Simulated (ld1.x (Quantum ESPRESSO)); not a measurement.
**Pseudopotential generation for Tl: TM, LDA (PW92)**

Task: generate the file, and judge it by its errors in other configurations, its logarithmic derivatives, its ghosts and its cutoff.

Method: ld1.x (Quantum ESPRESSO) 7.5, LDA (PW92), scalar-relativistic.

### 1 The design

The settings as typed:

```
element                 : thallium (Tl, Z = 81)
type                    : norm-conserving Troullier–Martins (Kleinman–Bylander form)
frozen core             : [Xe] 4f14 5d10
valence charge          : 3
reference configuration : 6s2 6p1
partial waves           : 6p (bound): rc 3.10 bohr; 6d channel at 0.4 Ry: rc 2.60 bohr; 6s (bound): rc 1.65 bohr
local potential         : the s channel
core correction         : not asked for
```

An earlier all-electron run gives the scale for the radii.

All-electron outer shells of the reference configuration (LDA (PW92), scalar-relativistic, ld1.x):

```tsv
shell	level (eV)	outermost node (bohr)	outermost maximum (bohr)
5p	-76.26	0.50	0.90
5d	-15.62	0.53	1.11
6s	-9.83	1.04	2.08
6p	-2.58	1.23	2.91
```

### 2 Generation

Contents of Tl.in:

```
 &input
   title='Tl', zed=81., rel=1, dft='PW', iswitch=3,
   config='[Xe] 4f14 5d10 6s2 6p1 6d-2',
   nld=3, rlderiv=3.35, eminld=-3.0, emaxld=5.0, deld=0.02
 /
 &inputp
   pseudotype=2, tm=.true., lloc=0,
   nlcc=.false.,
   file_pseudopw='Tl.UPF', file_wfcaegen='ae.wfc', file_wfcncgen='nc.wfc', file_beta='beta', file_chi='chi'
 /
3
6P  2  1   1.00   0.00  3.10  3.10  0.0
6D  3  2  -2.00   0.40  2.60  2.60  0.0
6S  1  0   2.00   0.00  1.65  1.65  0.0
 &test
   configts(1)='6s2 6p1'
 /
```

Run with:

```
$ ld1.x < Tl.in > Tl.out
```

What the program wrote to Tl.out (without the banner and most projector matrices):

```text
     Program LD1 v.7.5
     --------------------------- All-electron run ----------------------------

     Tl
     scalar relativistic calculation

     atomic number is 81.00
     dft =PW   lsd =0 sic =0 latt =0  beta=0.20 tr2=1.0E-14
     Exchange-correlation= PW
                           (   1   4   0   0   0   0   0)
     mesh =1281 r(mesh) = 100.03807 a.u. xmin = -7.00 dx = 0.01250
     1 Ry =  13.60569312 eV, c = 137.03599908

     n l     nl                  e(Ry)          e(Ha)          e(eV)
     1 0     1S 1( 2.00)     -6289.3469     -3144.6735    -85570.9239
     2 0     2S 1( 2.00)     -1119.8984      -559.9492    -15236.9946
     2 1     2P 1( 6.00)      -963.4360      -481.7180    -13108.2146
     3 0     3S 1( 2.00)      -267.2837      -133.6419     -3636.5802
     3 1     3P 1( 6.00)      -222.2664      -111.1332     -3024.0884
     4 0     4S 1( 2.00)       -59.6008       -29.8004      -810.9098
     4 1     4P 1( 6.00)       -44.8430       -22.4215      -610.1203
     3 2     3D 1(10.00)      -175.5915       -87.7957     -2389.0435
     5 0     5S 1( 2.00)        -9.6505        -4.8252      -131.3011
     5 1     5P 1( 6.00)        -5.6051        -2.8025       -76.2608
     4 2     4D 1(10.00)       -27.5543       -13.7772      -374.8960
     4 3     4F 1(14.00)        -8.4086        -4.2043      -114.4047
     5 2     5D 1(10.00)        -1.1483        -0.5742       -15.6236
     6 0     6S 1( 2.00)        -0.7225        -0.3612        -9.8296
     6 1     6P 1( 1.00)        -0.1893        -0.0947        -2.5758

     final scf error:  7.1E-16 reached in  26 iterations

     Etot =  -40469.940093 Ry,  -20234.970047 Ha, -550621.585612 eV

     Ekin =   45586.901633 Ry,   22793.450817 Ha,  620241.394050 eV
     Encl = -100962.006977 Ry,  -50481.003488 Ha,-1373658.084010 eV
     Eh   =   15639.919253 Ry,    7819.959626 Ha,  212791.941820 eV
     Exc  =    -734.754002 Ry,    -367.377001 Ha,   -9996.837471 eV

     normalization and overlap integrals

     s(1S/1S) =  1.000000  <r> =   0.0163  <r2> =    0.0004  r(max) =   0.0100
     s(2S/2S) =  1.000000  <r> =   0.0688  <r2> =    0.0056  r(max) =   0.0582
     s(2P/2P) =  1.000000  <r> =   0.0624  <r2> =    0.0048  r(max) =   0.0482
     s(3S/3S) =  1.000000  <r> =   0.1777  <r2> =    0.0361  r(max) =   0.1642
     s(3P/3P) =  1.000000  <r> =   0.1794  <r2> =    0.0373  r(max) =   0.1642
     s(4S/4S) =  1.000000  <r> =   0.3919  <r2> =    0.1733  r(max) =   0.3699
     s(4P/4P) =  1.000000  <r> =   0.4179  <r2> =    0.1985  r(max) =   0.3889
     s(3D/3D) =  1.000000  <r> =   0.1625  <r2> =    0.0309  r(max) =   0.1327
     s(5S/5S) =  1.000000  <r> =   0.8759  <r2> =    0.8603  r(max) =   0.8030
     s(5P/5P) =  1.000000  <r> =   1.0067  <r2> =    1.1452  r(max) =   0.8986
     s(4D/4D) =  1.000000  <r> =   0.4400  <r2> =    0.2236  r(max) =   0.3938
     s(4F/4F) =  1.000000  <r> =   0.4677  <r2> =    0.2630  r(max) =   0.3563
     s(5D/5D) =  1.000000  <r> =   1.3923  <r2> =    2.2841  r(max) =   1.1113
     s(6S/6S) =  1.000000  <r> =   2.4713  <r2> =    6.9762  r(max) =   2.0762
     s(6P/6P) =  1.000000  <r> =   3.7735  <r2> =   16.8132  r(max) =   2.9097

     ------------------------ End of All-electron run ------------------------

     --------------------- Generating NC pseudopotential ---------------------

      Generating local pot.: lloc=0, matching radius rcloc =   1.6500

      Wfc   6P  rcut= 3.097  Using Troullier-Martins method

      Wfc   6D  rcut= 2.600  Using Troullier-Martins method

     ------------------- End of pseudopotential generation -------------------

     [... the all-electron block is printed once more ...]


     Computing logarithmic derivative in   3.35959
     Computing logarithmic derivative in   3.35959
     Computing the partial wave expansion
       no projector for channel:   0
     R is outside the sphere for l=    1 j= 0.00
     R is outside the sphere for l=    2 j= 0.00

     ---------------------- Testing the pseudopotential ----------------------

     Tl
     scalar relativistic calculation

     atomic number is 81.00   valence charge is  3.00
     dft =PW   lsd =0 sic =0 latt =0  beta=0.20 tr2=1.0E-14
     mesh =1281 r(mesh) = 100.03807 xmin = -7.00 dx = 0.01250

     n l     nl             e AE (Ry)        e PS (Ry)    De AE-PS (Ry)
     1 0     6S   1( 2.00)       -0.72246       -0.72246       -0.00000
     2 1     6P   1( 1.00)       -0.18932       -0.18932        0.00000

     eps = 8.7E-15  iter = 16

     Etot =  -40469.940093 Ry,  -20234.970047 Ha, -550621.585612 eV
     Etotps =    -4.115821 Ry,      -2.057910 Ha,     -55.998595 eV

     Ekin =       1.386422 Ry,       0.693211 Ha,      18.863230 eV
     Encl =      -7.246689 Ry,      -3.623345 Ha,     -98.596232 eV
     Ehrt =       2.831420 Ry,       1.415710 Ha,      38.523428 eV
     Ecxc =      -1.160012 Ry,      -0.580006 Ha,     -15.782770 eV
     Epseu=       0.073039 Ry,       0.036520 Ha,       0.993749 eV

     ---------------------- End of pseudopotential test ----------------------
```

Wall time 2.2 s (1 thread of Neoverse-V1, shared host). (Generation and the later configuration tests together.)

All-electron and pseudo partial waves u(r) = r·R(r), from the program's wave files:

```tsv
r (bohr)	6s AE	6s PS	6p AE	6p PS
0.155	-0.1331	0.0624	-0.0820	0.0028
0.310	0.2296	0.1166	0.1404	0.0114
0.465	-0.0459	0.1566	0.0237	0.0256
0.620	-0.3179	0.1822	-0.1571	0.0457
0.775	-0.3290	0.2011	-0.2286	0.0717
0.930	-0.1645	0.2260	-0.1956	0.1037
1.085	0.0601	0.2716	-0.1039	0.1415
1.240	0.2746	0.3506	0.0095	0.1848
1.395	0.4492	0.4618	0.1225	0.2328
1.550	0.5767	0.5769	0.2244	0.2840
1.705	0.6606	0.6606	0.3112	0.3366
1.860	0.7080	0.7080	0.3820	0.3878
2.015	0.7268	0.7268	0.4380	0.4350
2.170	0.7242	0.7242	0.4806	0.4757
2.325	0.7062	0.7062	0.5118	0.5080
2.480	0.6773	0.6773	0.5332	0.5313
2.635	0.6415	0.6415	0.5466	0.5459
2.790	0.6015	0.6015	0.5531	0.5530
2.945	0.5594	0.5594	0.5542	0.5542
3.100	0.5168	0.5168	0.5507	0.5507
3.255	0.4749	0.4749	0.5436	0.5436
3.410	0.4343	0.4343	0.5336	0.5336
3.565	0.3956	0.3956	0.5213	0.5213
3.720	0.3591	0.3591	0.5072	0.5072
3.875	0.3250	0.3250	0.4918	0.4918
4.030	0.2934	0.2934	0.4754	0.4754
```

(Continued in part 2 of 2.)
